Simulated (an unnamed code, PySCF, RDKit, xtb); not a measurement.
# Which structure has the formula AlBNH3F+?, part 2 of 2

Only the formula AlBNH3F+ is given (charge +1). Aim: find the structure of lowest free energy at 298.15 K, then its properties.

xtb, the unnamed code and PySCF; isolated molecules.

## (12) The ranking

Energies in kcal/mol from c426; G adds the thermal terms to the CCSD(T)/def2-TZVP energy. The columns left of the relaxed level are at the tight-binding geometries.

```tsv
label	SMILES	spin	GFN2-xTB	HF/STO-3G	r2SCAN-D4/def2-SVP	BLYP-D3(BJ)/def2-SVP	HF/def2-TZVP	MP2/def2-TZVP	CCSD(T)/def2-TZVP	G	share at equilibrium	T1
c426	[BH]1[NH][AlH][F]1 ‡	singlet	0.0	0.0	0.0	0.0	0.0	0.0	0.0	0.0	100.0 %	0.013
c695a	B=[NH+][AlH][F]	singlet	-9.1	53.5	15.1	11.7	5.4	10.1	10.2	7.5	< 0.1 %	0.015
c406a	N[BH][Al+][F]	singlet	-1.9	46.7	15.9	12.0	19.7	16.9	15.7	16.6	< 0.1 %	0.017
```

‡ marks the bonded skeleton alone, with all bonds drawn single: no Lewis structure was assigned that passes a check against the bond lengths.

Lowest found: c426, `[BH]1[NH][AlH][F]1` ‡, a singlet of point group Cs. Bond lengths: Al1–F3 1.899 Å, B2–F3 1.515 Å, Al1–N4 1.815 Å, B2–N4 1.391 Å, Al1–H5 1.555 Å, N4–H6 1.024 Å, B2–H7 1.193 Å. Angles: Al1–F3–B2 87.5°, F3–Al1–N4 75.2°, F3–B2–N4 102.5°, Al1–N4–B2 94.8°, F3–Al1–H5 126.1°, N4–Al1–H5 158.6°, F3–B2–H7 116.7°, N4–B2–H7 140.9°, Al1–N4–H6 139.9°, B2–N4–H6 125.3°.

```xyz
7

Al   -0.0820    0.4492   -0.3970
B    -0.3530   -0.6788    1.6781
F    -0.7282    0.7551    1.3625
N     0.1694   -1.1257    0.4683
H    -0.0626    1.4820   -1.5590
H     0.5342   -2.0666    0.2928
H    -0.5721   -1.0576    2.7878
```

‡ marks the bonded skeleton alone, with all bonds drawn single: no Lewis structure was assigned that passes a check against the bond lengths.

## (13) Density, orbitals and dipole (PBE0/def2-TZVPD)

input.yaml reads:

```yaml
crystal:
  periodic: [false, false, false]
  atoms:
    - symbol: Al
      position_ang: [-0.081969, 0.449232, -0.396973]
    - symbol: B
      position_ang: [-0.352998, -0.678819, 1.678102]
    - symbol: F
      position_ang: [-0.728190, 0.755117, 1.362451]
    - symbol: N
      position_ang: [0.169449, -1.125746, 0.468335]
    - symbol: H
      position_ang: [-0.062626, 1.481955, -1.558968]
    - symbol: H
      position_ang: [0.534243, -2.066625, 0.292799]
    - symbol: H
      position_ang: [-0.572119, -1.057576, 2.787815]
basis:
  gaussian:
    orbitals: def2-TZVPD
hamiltonian:
  xc: pbe0
output: {forces: true, orbitals: {seedname: orbitals}}
total_charge: 1
```

Run with:

```bash
dft run input.yaml --threads 1 --pin off --max-ram 2610MiB --events-out events.jsonl --progress --plain --runs-dir runs
```

What it wrote, cut to the lines that bear on the results:

```text
Warning: RAYON_NUM_THREADS=1 ignored (pool sized by the plan → 1); use --threads N
Functional definition: PBE0
  name "PBE0"
[...]
988 factors; their error is unknown
[...]
mean field -11518.35703410 eV, -423.2918135804 hartree, gradient 3.5e-5 eV, S^2 0.000000; 0 other end points of the search recorded, 0 dependent functions left out
[...]
reference -11518.35706827 eV, -423.2918148360 hartree; 18, 18 occupied and 166, 166 virtual orbitals, 988 factors
[...]
Atom 2 at    -0.728190     0.755117     1.362451 Å, force     0.296867    -0.598494    -0.320816 eV/Å
Atom 3 at     0.169449    -1.125746     0.468335 Å, force    -0.103481     0.196039     0.125274 eV/Å
Atom 4 at    -0.062626     1.481955    -1.558968 Å, force     0.005147    -0.099354     0.089309 eV/Å
Atom 5 at     0.534243    -2.066625     0.292799 Å, force    -0.240616     0.643692     0.091172 eV/Å
Atom 6 at    -0.572119    -1.057576     2.787815 Å, force     0.070498     0.141508    -0.377550 eV/Å
Dipole moment:     0.180464    -0.121190    -0.453208 e Å
```

It took 3.6 s on 1 thread of Intel Xeon 6975P-C (Granite Rapids), shared host.

## (14) Frequencies after a tight-binding relaxation (GFN2-xTB)

start.xyz reads:

```xyz
7
c426
Al    -0.081969     0.449232    -0.396973
B     -0.352998    -0.678819     1.678102
F     -0.728190     0.755117     1.362451
N      0.169449    -1.125746     0.468335
H     -0.062626     1.481955    -1.558968
H      0.534243    -2.066625     0.292799
H     -0.572119    -1.057576     2.787815
```

Run with:

```bash
xtb start.xyz --gfn 2 --ohess tight --chrg 1
```

What it wrote, cut to the lines that bear on the results:

```text
[...]
         ::                     SUMMARY                     ::
         :::::::::::::::::::::::::::::::::::::::::::::::::::::
         :: total energy             -11.134559284275 Eh    ::
         :: gradient norm              0.000154738531 Eh/a0 ::
         :: HOMO-LUMO gap              4.085730997937 eV    ::
         ::.................................................::
         :: SCC energy               -11.216567433858 Eh    ::
         :: -> isotropic ES            0.158422468521 Eh    ::
         :: -> anisotropic ES         -0.007497128397 Eh    ::
         :: -> anisotropic XC         -0.006453425951 Eh    ::
         :: -> dispersion             -0.002135869370 Eh    ::
         :: repulsion energy           0.082008149583 Eh    ::
         :: add. restraining           0.000000000000 Eh    ::
         :: total charge               1.000000000000 e     ::
         :::::::::::::::::::::::::::::::::::::::::::::::::::::
[...]
          | TOTAL ENERGY              -11.134559284276 Eh   |
          | TOTAL ENTHALPY            -11.091750743345 Eh   |
          | TOTAL FREE ENERGY         -11.124970789290 Eh   |
          | GRADIENT NORM               0.000154749223 Eh/α |
[...]
```

## (15) Electronic excitations (TD-CAM-B3LYP/def2-SVPD)

An in-house driver calls PySCF's response routines at TD-CAM-B3LYP/def2-SVPD; it has no typed input.

What it wrote:

```text
coarse grid: 6720 points
cycle   1  E = -423.1402097186  dE =  5.663e-01  |g| = 5.159e-01  |ddm| = 3.740e+00
cycle   2  E = -423.1443672131  dE = -4.157e-03  |g| = 5.684e-01  |ddm| = 1.251e+00
cycle   3  E = -423.2032711519  dE = -5.890e-02  |g| = 4.819e-02  |ddm| = 5.097e-01
cycle   4  E = -423.2038081969  dE = -5.370e-04  |g| = 9.341e-03  |ddm| = 1.379e-01
cycle   5  E = -423.2038344027  dE = -2.621e-05  |g| = 2.275e-03  |ddm| = 2.264e-02
cycle   6  E = -423.2038355088  dE = -1.106e-06  |g| = 1.597e-03  |ddm| = 4.273e-03
final grid: 61816 points
cycle   7  E = -423.2589854035  dE = -2.416e-05  |g| = 1.373e-03  |ddm| = 3.153e-02
cycle   8  E = -423.2589856044  dE = -2.009e-07  |g| = 1.068e-03  |ddm| = 3.246e-03
cycle   9  E = -423.2589858076  dE = -2.033e-07  |g| = 4.056e-04  |ddm| = 1.138e-03
cycle  10  E = -423.2589858410  dE = -3.340e-08  |g| = 5.893e-05  |ddm| = 3.699e-04
cycle  11  E = -423.2589858415  dE = -4.804e-10  |g| = 3.648e-05  |ddm| = 7.395e-05
cycle  12  E = -423.2589858417  dE = -2.244e-10  |g| = 3.400e-06  |ddm| = 2.803e-05
converged SCF energy = -423.2589858417

Static polarisability (au): isotropic 37.169, principal 29.313 35.566 46.629

Singlet excitations
state   eV       nm        f      main configurations
  1   7.0240    176.5   0.06258   H->L 0.96
  2   7.2692    170.6   0.00855   H->L+1 0.84, H-1->L 0.12
  3   7.5935    163.3   0.06941   H-1->L 0.83, H->L+1 0.13
  4   7.9493    156.0   0.00023   H->L+2 0.95
  5   8.5266    145.4   0.13070   H-1->L+2 0.39, H->L+3 0.37, H-1->L+1 0.17
  6   8.7394    141.9   0.00155   H-1->L+3 0.70, H-2->L 0.15, H-2->L+3 0.12
  7   8.7426    141.8   0.17324   H-1->L+2 0.56, H->L+3 0.22, H-1->L+1 0.16
  8   9.2110    134.6   0.34858   H-1->L+1 0.61, H->L+3 0.31

Triplet excitations (Tamm-Dancoff, eV): 6.4235 6.8438 6.8592
```

The roots found:

```tsv
excited state	energy (eV)	strength
1	7.024	0.0626
2	7.269	0.0086
3	7.593	0.0694
4	7.949	0.0002
5	8.527	0.1307
6	8.739	0.0015
7	8.743	0.1732
8	9.211	0.3486
```

## (16) NMR shieldings (GIAO PBE0/pcSseg-1)

An in-house driver calls PySCF's response routines at GIAO PBE0/pcSseg-1; it has no typed input.

What it wrote:

```text
coarse grid: 6720 points
cycle   1  E = -423.1031743105  dE =  5.469e-01  |g| = 5.115e-01  |ddm| = 2.358e+00
cycle   2  E = -423.0701219817  dE =  3.305e-02  |g| = 6.860e-01  |ddm| = 7.418e-01
cycle   3  E = -423.1558856870  dE = -8.576e-02  |g| = 6.089e-02  |ddm| = 3.850e-01
cycle   4  E = -423.1565731295  dE = -6.874e-04  |g| = 3.105e-02  |ddm| = 6.567e-02
cycle   5  E = -423.1567248130  dE = -1.517e-04  |g| = 1.007e-02  |ddm| = 1.904e-02
cycle   6  E = -423.1567412832  dE = -1.647e-05  |g| = 1.310e-03  |ddm| = 6.528e-03
cycle   7  E = -423.1567415993  dE = -3.162e-07  |g| = 2.306e-04  |ddm| = 1.018e-03
final grid: 61816 points
cycle   8  E = -423.1806746348  dE = -2.747e-05  |g| = 5.363e-03  |ddm| = 1.352e-02
cycle   9  E = -423.1806663432  dE =  8.292e-06  |g| = 8.465e-03  |ddm| = 7.410e-03
cycle  10  E = -423.1806805759  dE = -1.423e-05  |g| = 7.038e-04  |ddm| = 4.558e-03
cycle  11  E = -423.1806806846  dE = -1.087e-07  |g| = 1.209e-04  |ddm| = 5.725e-04
cycle  12  E = -423.1806806867  dE = -2.149e-09  |g| = 5.916e-05  |ddm| = 9.395e-05
cycle  13  E = -423.1806806872  dE = -5.214e-10  |g| = 1.591e-05  |ddm| = 3.399e-05
converged SCF energy = -423.1806806872

GIAO shielding tensors (ppm)
atom      isotropic    diamagn.    paramagn.     s11        s22        s33       span
  0 Al     423.190     793.120    -369.930    278.142    326.670    664.759    386.617
  1 B       62.918     193.720    -130.802     -0.096     69.761    119.090    119.186
  2 F      282.973     473.620    -190.647    206.554    301.539    340.828    134.274
  3 N      136.322     321.337    -185.015     44.480    170.318    194.168    149.688
  4 H       25.078      25.516      -0.438     21.707     22.252     31.276      9.569
  5 H       25.388      28.436      -3.048     21.706     21.764     32.694     10.987
  6 H       25.451      25.570      -0.120     23.165     23.970     29.217      6.052
```

Isotropic shieldings (absolute, not shifts):

```tsv
atoms	shielding (ppm)
Al1	423.2
B2	62.9
F3	283.0
N4	136.3
H5	25.08
H6	25.39
H7	25.45
```

## (17) One electron fewer at the same geometry (PBE0/def2-TZVPD)

input.yaml reads:

```yaml
crystal:
  periodic: [false, false, false]
  atoms:
    - {symbol: Al, position_ang: [-0.081969, 0.449232, -0.396973]}
    - {symbol: B, position_ang: [-0.352998, -0.678819, 1.678102]}
    - {symbol: F, position_ang: [-0.728190, 0.755117, 1.362451]}
    - {symbol: N, position_ang: [0.169449, -1.125746, 0.468335]}
    - {symbol: H, position_ang: [-0.062626, 1.481955, -1.558968]}
    - {symbol: H, position_ang: [0.534243, -2.066625, 0.292799]}
    - {symbol: H, position_ang: [-0.572119, -1.057576, 2.787815]}
basis:
  gaussian: {orbitals: def2-TZVPD}
total_charge: 2
magnetization: {spin_polarized: true, initial_magnetization: 1}
hamiltonian: {xc: pbe0}
```

Run with:

```bash
dft run input.yaml --threads 1 --pin off --max-ram 2610MiB --events-out events.jsonl --progress --plain --runs-dir runs
```

What it wrote, cut to the lines that bear on the results:

```text
Warning: RAYON_NUM_THREADS=1 ignored (pool sized by the plan → 1); use --threads N
[... 2 set-up lines as earlier in the session ...]
[...]
988 factors; their error is unknown
[...]
mean field -11501.11656034 eV, -422.6582378559 hartree, gradient 7.0e-6 eV, S^2 0.753665; 3 other end points of the search recorded, 0 dependent functions left out
reference -11501.11659216 eV, -422.6582390250 hartree; 18, 17 occupied and 166, 167 virtual orbitals, 988 factors
Total energy: -11501.11659216 eV, -422.6582390250 hartree
```

It took 17 s on 1 thread of Intel Xeon 6975P-C (Granite Rapids), shared host; peak memory 0.59 GiB.

Difference from the parent: 17.24 eV.

## (18) One electron more at the same geometry (PBE0/def2-TZVPD)

input.yaml reads:

```yaml
crystal:
  periodic: [false, false, false]
  atoms:
    - {symbol: Al, position_ang: [-0.081969, 0.449232, -0.396973]}
    - {symbol: B, position_ang: [-0.352998, -0.678819, 1.678102]}
    - {symbol: F, position_ang: [-0.728190, 0.755117, 1.362451]}
    - {symbol: "N", position_ang: [0.169449, -1.125746, 0.468335]}
    - {symbol: H, position_ang: [-0.062626, 1.481955, -1.558968]}
    - {symbol: H, position_ang: [0.534243, -2.066625, 0.292799]}
    - {symbol: H, position_ang: [-0.572119, -1.057576, 2.787815]}
basis:
  gaussian:
    orbitals: def2-TZVPD
magnetization:
  spin_polarized: true
  initial_magnetization: 1
hamiltonian:
  xc: {name: PBE0}
scf:
  lower_state_search: off
```

Run with:

```bash
dft run input.yaml --threads 1 --pin off --max-ram 2610MiB --events-out events.jsonl --progress --plain --runs-dir runs
```

What it wrote, cut to the lines that bear on the results:

```text
Warning: RAYON_NUM_THREADS=1 ignored (pool sized by the plan → 1); use --threads N
[... 2 set-up lines as earlier in the session ...]
[...]
988 factors; their error is unknown
[...]
mean field -11523.35859739 eV, -423.4756176412 hartree, gradient 8.1e-6 eV, S^2 0.760548; 0 other end points of the search recorded, 0 dependent functions left out
reference -11523.35863740 eV, -423.4756191116 hartree; 19, 18 occupied and 165, 166 virtual orbitals, 988 factors
Total energy: -11523.35863740 eV, -423.4756191116 hartree
Checks for a lower state left out: stability, starts, cluster_reference, orbital_swaps, neighbouring_geometries, increment
```

Wall time 3.9 s (1 thread of Intel Xeon 6975P-C (Granite Rapids), shared host).

Parent less the species with the added electron: 5.00 eV.

## (19) The triplet at the same geometry (PBE0/def2-TZVPD)

input.yaml, as its differences from that of step 18:

```diff
@@ -6,3 +6,3 @@
     - {symbol: F, position_ang: [-0.728190, 0.755117, 1.362451]}
-    - {symbol: "N", position_ang: [0.169449, -1.125746, 0.468335]}
+    - {symbol: N, position_ang: [0.169449, -1.125746, 0.468335]}
     - {symbol: H, position_ang: [-0.062626, 1.481955, -1.558968]}
@@ -15,6 +15,5 @@
   spin_polarized: true
-  initial_magnetization: 1
+  initial_magnetization: 2
 hamiltonian:
   xc: {name: PBE0}
-scf:
-  lower_state_search: off
+total_charge: 1
```

Run with:

```bash
dft run input.yaml --threads 1 --pin off --max-ram 2610MiB --events-out events.jsonl --progress --plain --runs-dir runs
```

What it wrote, cut to the lines that bear on the results:

```text
Warning: RAYON_NUM_THREADS=1 ignored (pool sized by the plan → 1); use --threads N
[... 2 set-up lines as earlier in the session ...]
[...]
988 factors; their error is unknown
[...]
mean field -11512.12340202 eV, -423.0627318266 hartree, gradient 1.5e-5 eV, S^2 2.010733; 6 other end points of the search recorded, 0 dependent functions left out
reference -11512.12343846 eV, -423.0627331660 hartree; 19, 17 occupied and 165, 167 virtual orbitals, 988 factors
Total energy: -11512.12343846 eV, -423.0627331660 hartree
```

Run time: 11 s. Hardware: 1 thread of Intel Xeon 6975P-C (Granite Rapids), shared host.

It lies 6.23 eV above the singlet.

## (20) Stability of the closed-shell solution (PBE0/def2-SVP)

geometry.xyz reads:

```xyz
7

Al    -0.081969     0.449232    -0.396973
B     -0.352998    -0.678819     1.678102
F     -0.728190     0.755117     1.362451
N      0.169449    -1.125746     0.468335
H     -0.062626     1.481955    -1.558968
H      0.534243    -2.066625     0.292799
H     -0.572119    -1.057576     2.787815
```

calc.py reads:

```python
# AlBFH3N
from pyscf import gto, dft

mol = gto.M(
    atom='geometry.xyz',
    max_memory=1860,
    verbose=3,
    charge=1,
    basis='def2-svp',
)

ks = dft.RKS(mol)
ks.xc = 'pbe0'
ks = ks.density_fit(auxbasis='def2-universal-jkfit')
ks.grids.level = 3
ks.max_cycle = 100
ks.kernel()
if not ks.converged:
    ks = ks.newton().run(ks.mo_coeff, ks.mo_occ)

etot = ks.e_tot
print('E(%s) = %.9f' % ('PBE0', etot))
mo_i, mo_e, stable_i, stable_e = ks.stability(internal=True, external=True, return_status=True)
print('stable: internal', stable_i, 'external', stable_e)
```

Run with:

```bash
OMP_NUM_THREADS=1 python calc.py
```

What it wrote:

```text
converged SCF energy = -422.994011229347
E(PBE0) = -422.994011229
<class 'pyscf.df.df_jk.DFRKS'> wavefunction is stable in the internal stability analysis
<class 'pyscf.df.df_jk.DFRKS'> wavefunction is stable in the real -> complex stability analysis
<class 'pyscf.df.df_jk.DFRKS'> wavefunction is stable in the RHF/RKS -> UHF/UKS stability analysis
stable: internal True external True
```

## (21) Outcome

This closing draws on all 2 parts.

```
                                                       quantity                                                                               value
                                         lowest structure found                                                   [BH]1[NH][AlH][F]1 ‡, singlet, Cs
                                                  next finalist                                  B=[NH+][AlH][F], singlet, 7.5 kcal/mol higher in G
                      share at equilibrium, among the finalists                                                                             100.0 %
                                                         funnel  45 starts, 26 minima at GFN2-xTB, 8 screening runs, 2 rescued, 4 relaxed, 3 ranked
harmonic wavenumbers, lowest and highest (BLYP-D3(BJ)/def2-SVP)                                                                   236 and 3518 cm⁻¹
                            rotational constants, same geometry                                                          0.357, 0.2479, 0.1463 cm⁻¹
                                  HOMO energy (PBE0/def2-TZVPD)                                                                           -14.82 eV
                                  LUMO energy (PBE0/def2-TZVPD)                                                                            -6.68 eV
                                HOMO–LUMO gap (PBE0/def2-TZVPD)                                                                             8.15 eV
                     lowest excitation (TD-CAM-B3LYP/def2-SVPD)                                                                 7.02 eV (f = 0.063)
            lowest triplet excitation, same level, Tamm-Dancoff                                                                             6.42 eV
                                     vertical ionisation energy                                                                            17.24 eV
                 vertical recombination energy (electron added)                                                                             5.00 eV
                                  vertical triplet less singlet                                                                            +6.23 eV
```

What this shows: The lowest structure found is `[BH]1[NH][AlH][F]1` ‡. The margin of 7.5 kcal/mol over the next finalist is beyond the usual error of the last level; it says nothing of structures that weren't ranked. Lowest found is not proven lowest: the search is finite, and each finalist counts with one conformer. Patterns outside the rules of the enumeration were met only by chance.

‡ marks the bonded skeleton alone, with all bonds drawn single: no Lewis structure was assigned that passes a check against the bond lengths.
